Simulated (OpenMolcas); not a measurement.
# C: a chain of runs

Wanted: a series of 9 runs (UHF/cc-pVTZ, CASSCF(4,4)/cc-pVTZ, CASPT2(4,4)/cc-pVTZ, CASPT2[IPEA 0](4,4)/cc-pVTZ, SC-NEVPT2(4,4)/cc-pVTZ, PC-NEVPT2(4,4)/cc-pVTZ, MC-PDFT[tPBE](4,4)/cc-pVTZ, MC-PDFT[ftPBE](4,4)/cc-pVTZ, and more) of C. 

The calculation is run with OpenMolcas 26.06.

52 further runs of the same task are left out: 52 set aside as unsound or not needed.

**1. The energy at UHF/cc-pVTZ (run 1)**

Contents of step1.input:

```
&gateway
 baslib = $CurrDir
 coord
 1
 angstrom
 C        0.000000       0.000000       0.000000
 basis = cc-pVTZ
 group = NoSym

&seward

&scf
 uhf
 spin = 3
 prorbitals = 1
```

The basis set cc-pVTZ is read from a file made from the Basis Set Exchange's data (not shown).

Launch:

```bash
$ export MOLCAS_MEM=1860
$ pymolcas step1.input > step1.log
```

The log of the run:

```text
--- Start Module: gateway ---

                                              &GATEWAY

                       available to each process: 1.9 GB of memory, 1 thread

 Basis Set     1 Label: C.CC-PVTZ
 Basis set is read from library:.
 basistype.tbl is not found

++    Symmetry information:
      ---------------------

                    Character Table for C1

                             E
                    a        1  x, y, xy, Rz, z, xz, Ry, yz, Rx, I
--

++    Basis set information:
      ----------------------

      Basis set label: C.CC-PVTZ.........

      Electronic valence basis set:
      ------------------
      Associated Effective Charge   6.000000 au
      Associated Actual Charge      6.000000 au
      Nuclear Model: Point charge

      Shell  nPrim  nBasis  Cartesian Spherical Contaminant
         s      10       4        X
         p       5       3        X
         d       2       2                 X
         f       1       1                 X
--

++    Molecular structure info:
      -------------------------

                    ************************************************
                    **** Cartesian Coordinates / bohr, angstrom ****
                    ************************************************

     Center  Label                x              y              z                     x              y              z
        1      C1               0.000000       0.000000       0.000000              0.000000       0.000000       0.000000
--

            Nuclear Potential Energy              0.00000000 au

--- Stop Module: gateway /rc=_RC_ALL_IS_WELL_ ---

--- Start Module: seward ---

                                              &SEWARD

                       available to each process: 1.9 GB of memory, 1 thread

               SEWARD will generate:
                  Multipole Moment integrals up to order  2
                  Kinetic Energy integrals
                  Nuclear Attraction integrals (point charge)
                  One-Electron Hamiltonian integrals
                  Velocity integrals
                  Orbital angular momentum around (  0.0000   0.0000   0.0000 )
                  Velocity quadrupole around (  0.0000   0.0000   0.0000 )
                  Two-Electron Repulsion integrals

                   Integrals are discarded if absolute value <: 1.00E-14
                   Integral cutoff threshold is set to       <: 1.00E-16

            Nuclear Potential Energy              0.00000000 au

      Basis set specifications :
      Symmetry species         a
      Basis functions           30

--- Stop Module: seward /rc=_RC_ALL_IS_WELL_ ---

--- Start Module: scf ---

                                                &SCF

                       available to each process: 1.9 GB of memory, 1 thread

++    Input section:
      --------------

      Header of the integral files:

      Cartesian coordinates in angstrom:
      -----------------------------------------------------
      No.  Label        X            Y            Z
      -----------------------------------------------------
       1   C1         0.00000000   0.00000000   0.00000000
      -----------------------------------------------------
      Nuclear repulsion energy =    0.00000000
--

++    Orbital specifications:
      -----------------------

      Symmetry species               1
                                     a
      Frozen orbitals                0
      Start temperature = 0.500
      End temperature   = 0.010
      Temperature Factor= 0.460
      Deleted orbitals               0
      Total number of orbitals      30
      Number of basis functions     30
--

      Molecular charge                           0.000

++    Optimization specifications:
      ----------------------------

      SCF Algorithm: Conventional USCF
      D(i)-D(i-1) density differences are used
      Number of density matrices in core                 5
      Maximum number of NDDO SCF iterations            400
      Maximum number of HF SCF iterations              400
      Threshold for SCF energy change             1.00E-09
      Threshold for density matrix                1.00E-04
      Threshold for Fock matrix                   1.50E-04
      Threshold for linear dependence             1.00E-09
      Threshold at which DIIS is turned on        1.50E-01
      Maximum depth in the DIIS procedure                5
      Maximum depth in the BFGS Hessian update          30
      Threshold at which QNR/C2DIIS is turned on  7.50E-02
      Threshold for Norm(delta) (QNR/C2DIIS)      1.00E-03
      All orbitals punched on: UHFORB
--

      Input vectors read from INPORB
      Orbital file label: *Guess orbitals

++ Convergence information
                               UHF SCF        iterations: Energy and convergence statistics

Iter     Tot. SCF        One-elec.       Two-elec.     Energy      Max Dij or  Max Fij      DNorm      TNorm      AccCon     Time
         Energy          Energy          Energy        Change      Delta Norm                                                in Sec.
   1   -37.027135246   -50.450343013    13.423207767   0.00E+00    1.05E-01*   5.62E-01*    3.23E+00   2.15E+01   None         0.
   2   -36.862368470   -49.026236011    12.163867541   1.65E-01*   1.12E-01*   7.83E-15     1.48E+00   2.05E+01   EDIIS        0.
   3   -37.332835330   -49.771280544    12.438445214  -4.70E-01*   8.34E-02*   6.04E-02*    1.09E+00   2.08E+01   EDIIS        0.
   4   -37.521491021   -50.345359680    12.823868659  -1.89E-01*   3.83E-02*   3.11E-02*    6.06E-01   2.12E+01   EDIIS        0.
   5   -37.528093677   -50.255067846    12.726974169  -6.60E-03*   2.87E-02*   1.65E-02*    2.52E-01   2.11E+01   EDIIS        0.
   6   -37.528528523   -50.258952373    12.730423851  -4.35E-04*   1.19E-02*   6.87E-03*    1.18E-01   2.11E+01   EDIIS        0.
[... 5 lines of this table left out ...]
  12   -37.683226068   -50.254121732    12.570895664  -1.55E-01*   8.51E-02*   7.32E-02*    1.01E+00   2.11E+01   EDIIS        0.
  13   -37.690503006   -50.430994919    12.740491913  -7.28E-03*   2.21E-02*   1.53E-02*    3.31E-01   2.12E+01   EDIIS        0.

       Fermi aufbau procedure completed!
      nOcc(alpha)=    4
      nOcc(beta) =    2

  14   -37.691376068   -50.440603844    12.749227775  -8.73E-04*   4.78E-03*   9.92E-03*    1.15E-01   2.12E+01   c2DIIS       0.
  15   -37.691563307   -50.450568225    12.759004917  -1.87E-04*   3.25E-03*   1.46E-03*    2.83E-02   2.13E+01   QNRc2DIIS    0.
  16   -37.691567784   -50.451409116    12.759841332  -4.48E-06*   3.10E-03*   6.95E-04*    1.22E-02   2.13E+01   QNRc2DIIS    0.
  17   -37.691569170   -50.452366477    12.760797308  -1.39E-06*   1.02E-04    3.73E-05     1.13E-02   2.13E+01   QNRc2DIIS    0.
  18   -37.691569173   -50.452392334    12.760823161  -2.90E-09*   9.01E-06    3.45E-06     2.00E-04   2.13E+01   QNRc2DIIS    0.
  19   -37.691569173   -50.452393245    12.760824072  -2.50E-11    9.23E-07    4.50E-07     2.62E-05   2.13E+01   QNRc2DIIS    0.

       Convergence after  19 Iterations
--

 *****************************************************************************************************************************
 *                                             SCF/KS-DFT Program, Final results                                             *
 *                                                       Final Results                                                       *
 *****************************************************************************************************************************

::    Total SCF energy                                -37.6915691728
      One-electron energy                             -50.4523932451
      Two-electron energy                              12.7608240723
      Nuclear repulsion energy                          0.0000000000
      Kinetic energy (interpolated)                    37.6945513552
      Virial theorem                                    0.9999208856
      Total spin, S(S+1)                                2.0090368255
      Total spin, S                                     1.0030092566
      Max non-diagonal density matrix element           0.0000007955
      Max non-diagonal Fock matrix element              0.0000001360

      All orbitals with orbital energies smaller than  E(LUMO)+0.5 are printed

++    Molecular orbitals:
      -------------------

      Title: UHF orbitals (alpha)

      Molecular orbitals for symmetry species 1: a

          Orbital            1         2         3         4         5         6         7         8         9
          Energy          -11.3443   -0.8281   -0.4377   -0.4377    0.0353    0.4235    0.4235    0.4887    0.4958
          Occ. No.          1.0000    1.0000    1.0000    1.0000    0.0000    0.0000    0.0000    0.0000    0.0000

        1 C1     1s         0.9982    0.0077   -0.0000    0.0000   -0.0000    0.0000    0.0000   -0.0000   -0.4968
        2 C1     1s         0.0032    0.0006    0.0000    0.0000    0.0000   -0.0000   -0.0000    0.0000    0.1247
        3 C1     1s        -0.0002    1.0571   -0.0000    0.0000    0.0000    0.0000    0.0000   -0.0000   -2.4779
[... 25 lines of this table left out ...]
       29 C1     4f2+      -0.0000   -0.0000   -0.0009    0.0005    0.0000   -0.0002    0.0001   -0.0000    0.0000
       30 C1     4f3+       0.0000    0.0000   -0.0000   -0.0000   -0.0012   -0.0000   -0.0000    0.0000   -0.0000
--

      All orbitals with orbital energies smaller than  E(LUMO)+0.5 are printed

++    Molecular orbitals:
      -------------------

      Title: UHF orbitals (beta)

      Molecular orbitals for symmetry species 1: a

          Orbital            1         2         3         4         5         6         7         8         9
          Energy          -11.2995   -0.5834    0.0687    0.1220    0.1220    0.5156    0.5573    0.5635    0.5635
          Occ. No.          1.0000    1.0000    0.0000    0.0000    0.0000    0.0000    0.0000    0.0000    0.0000

        1 C1     1s         1.0017   -0.0108   -0.0000   -0.0000   -0.0000   -0.0000   -0.5199    0.0000    0.0000
        2 C1     1s        -0.0031   -0.0005    0.0000   -0.0000    0.0000    0.0000    0.1548   -0.0000   -0.0000
        3 C1     1s         0.0003    0.9246    0.0000   -0.0000   -0.0000   -0.0000   -2.5843    0.0000    0.0000
[... 25 lines of this table left out ...]
       29 C1     4f2+      -0.0000   -0.0000   -0.0002   -0.0038    0.0066   -0.0002   -0.0000    0.0038   -0.0065
       30 C1     4f3+       0.0000    0.0000    0.0097    0.0001    0.0001    0.0083    0.0000   -0.0001   -0.0001
--

++    Molecular charges:
      ------------------

      Mulliken charges per centre and basis function type
      ---------------------------------------------------

                            C1
                     alpha        beta
      1s           1.9985      1.9987
      2px          0.0001      0.0000
      2pz          0.9999      0.0000
      2py          1.0000      0.0000
      3d2+         0.0011      0.0010
      3d1+         0.0000      0.0000
[... 9 lines of this table left out ...]
      4f3-         0.0000      0.0000
      Total        4.0000      2.0000
      Total              6.0000

      Charge           -0.0000

      Total electronic charge=    6.000000

      Total            charge=   -0.000000
--

++    Molecular orbitals:
      -------------------

      Title: Natural orbitals

      Molecular orbitals for symmetry species 1: a

          Orbital            1         2         3         4         5         6         7         8         9        10
          Energy          -11.3145   -0.7095   -0.1272   -0.1272    0.9059    3.3673    0.0529    0.4655    0.4655    0.5016
          Occ. No.          2.0000    1.9956    1.0000    1.0000    0.0044    0.0000    0.0000    0.0000    0.0000    0.0000

        1 C1     1s         0.9996    0.0249    0.0000    0.0000    0.2391    1.6851   -0.0000    0.0000    0.0000   -0.0000
        2 C1     1s         0.0000    0.0001   -0.0000   -0.0000    0.0097   -2.5373    0.0000   -0.0000   -0.0000   -0.0000
        3 C1     1s        -0.0262    0.9924    0.0000    0.0000    1.3700    3.4614    0.0000   -0.0000    0.0000   -0.0000
[... 25 lines of this table left out ...]
       29 C1     4f2+      -0.0000   -0.0000   -0.0009    0.0005   -0.0000    0.0000    0.0000   -0.0002    0.0001    0.0000
       30 C1     4f3+       0.0000    0.0000   -0.0000   -0.0000   -0.0000   -0.0000   -0.0012   -0.0000   -0.0000   -0.0000

          Orbital           11        12        13        14        15        16        17        18        19        20
          Energy            1.1550    0.8789    0.8789    0.8697    0.8697    2.3152    2.3152    2.3092    2.9537    3.3910
          Occ. No.          0.0000    0.0000    0.0000    0.0000    0.0000    0.0000    0.0000    0.0000    0.0000    0.0000

        1 C1     1s         0.9796    0.0001    0.0000   -0.0000    0.0000    0.0000    0.0000   -0.0000   -0.0000    1.2793
        2 C1     1s        -0.9475   -0.0001   -0.0000    0.0000   -0.0000   -0.0000   -0.0000    0.0000    0.0000   -1.8231
        3 C1     1s         3.2650    0.0002    0.0000   -0.0000    0.0000    0.0000    0.0000   -0.0000   -0.0000    2.8740
[... 25 lines of this table left out ...]
       29 C1     4f2+       0.0000    0.0000    0.0000    0.0000   -0.0000    0.0053   -0.0031   -0.0002   -0.0171   -0.0000
       30 C1     4f3+       0.0000   -0.0000    0.0000   -0.0000    0.0000    0.0001    0.0001    0.0082    0.7904   -0.0000

          Orbital           21        22        23        24        25        26        27        28        29        30
          Energy            2.9584    2.9584    2.9725    2.9725    2.9959    2.9959    3.2996    3.2996    3.2787    3.2787
          Occ. No.          0.0000    0.0000    0.0000    0.0000    0.0000    0.0000    0.0000    0.0000    0.0000    0.0000

        1 C1     1s         0.0000    0.0000   -0.0000    0.0000    0.0000    0.0000    0.0000    0.0000   -0.0000    0.0000
        2 C1     1s        -0.0000   -0.0000    0.0000   -0.0000   -0.0000   -0.0000   -0.0000   -0.0000    0.0000   -0.0000
        3 C1     1s         0.0000    0.0000   -0.0000    0.0000    0.0000    0.0000    0.0000    0.0001   -0.0000    0.0000
[... 25 lines of this table left out ...]
       29 C1     4f2+       0.6831    0.3973    0.0079    0.0067   -0.1118    0.6021    0.0000    0.0000   -0.0006   -0.0000
       30 C1     4f3+       0.0142   -0.0074   -0.1622    0.5905    0.0022    0.0072    0.0000    0.0000   -0.0000    0.0000
--

++    Molecular properties:
      ---------------------

      Charge (e):
                      =   -0.0000
      Dipole Moment (debye):
      Origin of the operator (angstrom)=    0.0000    0.0000    0.0000
                   X= -7.9916E-16               Y= -2.5259E-15               Z=  2.1746E-15           Total=  3.4275E-15
      Quadrupole Moment (debye*angstrom):
      Origin of the operator (angstrom)=    0.0000    0.0000    0.0000
                  XX= -4.8137E+00              XY= -9.2139E-03              XZ= -1.7466E-02              YY= -6.7887E+00
                  YZ=  8.1509E-05              ZZ= -6.7886E+00
      In traceless form (debye*angstrom)
                  XX=  1.9750E+00              XY= -1.3821E-02              XZ= -2.6198E-02              YY= -9.8757E-01
                  YZ=  1.2226E-04              ZZ= -9.8741E-01
--

--- Stop Module: scf /rc=_RC_ALL_IS_WELL_ ---

.##################.
.# Happy landing! #.
.##################.

    Timing: Wall=1.66 User=1.30 System=0.36
```

It took 1.9 s on 1 thread of Arm Neoverse V1, shared host; peak memory 0.37 GiB.

**2. The C atom: the energy at CASSCF(4,4)/cc-pVTZ (run 2)**

Contents of step2.inp:

```
>>> EXPORT MOLCAS_PRINT=2

&GATEWAY
 BasLib = $CurrDir
 Coord
 1
 angstrom
 C        0.000000       0.000000       0.000000
 Basis = cc-pVTZ
 Group = NoSym

&SEWARD

&RASSCF
 FileOrb = $CurrDir/step1.UnaOrb
 Spin = 3
 Nactel = 4 0 0
 Inactive = 1
 Ras2 = 4
 OrbListing = Nothing
 OrbAppear = Compact
```

The basis set cc-pVTZ is read from a file made from the Basis Set Exchange's data (not shown).

Run the same way, it converges to -37.69664 Eh (log not shown).

**3. The C atom: a single-point energy at CASPT2(4,4)/cc-pVTZ (run 3)**

Contents of step3.input:

```
&GATEWAY
 BASLIB=$CurrDir
 COORD
 1
 angstrom
 C        0.000000       0.000000       0.000000
 BASIS=cc-pVTZ
 GROUP=NoSym

&SEWARD

&RASSCF
 FILEORB=$CurrDir/step2.RasOrb
 SPIN=3
 NACTEL=4 0 0
 INACTIVE=1
 RAS2=4
 ORBLISTING=Nothing
 ORBAPPEAR=Compact

&CASPT2
 IPEA=0.25
 IMAGINARY=0.1
 FROZEN=1
```

The basis set cc-pVTZ is read from a file made from the Basis Set Exchange's data (not shown).

Run the same way, it converges to -37.76174 Eh (log not shown).

Runs 4 to 8 aren't shown in full; the table further down has their settings and results.

**4. The C atom: a single-point energy at MRCI(4,4)/cc-pVTZ (run 9)**

Contents of step9.input:

```
* C MRCI

&GATEWAY
 BasLib=$CurrDir
 Coord
 1
 angstrom
 C        0.000000       0.000000       0.000000
 Basis=cc-pVTZ
 Group=NoSym

&SEWARD

&RASSCF
 FileOrb=$CurrDir/step2.RasOrb
 Spin=3
 Nactel=4 0 0
 Inactive=1
 Ras2=4
 OrbListing=Nothing
 OrbAppear=Compact

&MOTRA
 LumOrb
 Frozen=1

&GUGA
 Electrons=4
 Spin=3
 Inactive=0
 Active=4
 CIAll=1

&MRCI
 SDCI
```

The basis set cc-pVTZ is read from a file made from the Basis Set Exchange's data (not shown).

Run the same way, it converges to -37.77923 Eh (log not shown).

**5. The series**

| run | level | active rule | inactive | energy (Eh) | dipole moment (D) of the reference | wall time |
| --- | --- | --- | --- | --- | --- | --- |
| 1 | UHF/cc-pVTZ | – | – | -37.691569 | 0.00 | 1.9 s |
| 2 | CASSCF(4,4)/cc-pVTZ | full valence | 1 | -37.696637 | 0.00 | 1.7 s |
| 3 | CASPT2(4,4)/cc-pVTZ | full valence | 1 | -37.761740 | 0.00 | 1.8 s |
| 4 | CASPT2[IPEA 0](4,4)/cc-pVTZ | full valence | 1 | -37.766644 | 0.00 | 1.7 s |
| 5 | SC-NEVPT2(4,4)/cc-pVTZ | full valence | 1 | -37.754972 | 0.00 | 1.7 s |
| 6 | PC-NEVPT2(4,4)/cc-pVTZ | full valence | 1 | -37.755178 | 0.00 | 1.7 s |
| 7 | MC-PDFT[tPBE](4,4)/cc-pVTZ | full valence | 1 | -37.788871 | 0.00 | 1.9 s |
| 8 | MC-PDFT[ftPBE](4,4)/cc-pVTZ | full valence | 1 | -37.802528 | 0.00 | 1.9 s |
| 9 | MRCI(4,4)/cc-pVTZ | full valence | 1 | -37.779228 | 0.00 | 1.9 s |

**6. Summary of results**

| quantity | value |
| --- | --- |
| C atom, run 9: total energy | -37.77923 Eh |
| C atom, run 9: dipole moment (CASSCF density) | 0.00 D |

What this shows: Below the UHF energy at the same shape and in the same basis (cc-pVTZ): CASSCF(4,4) -5.1 mEh; CASPT2(4,4) -70.2 mEh; CASPT2[IPEA 0](4,4) -75.1 mEh; SC-NEVPT2(4,4) -63.4 mEh; PC-NEVPT2(4,4) -63.6 mEh; MRCI(4,4) -87.7 mEh. Active-space methods hold only the correlation inside their space unless a perturbation or CI step follows. All runs together took 16 s, the longest 1.9 s.
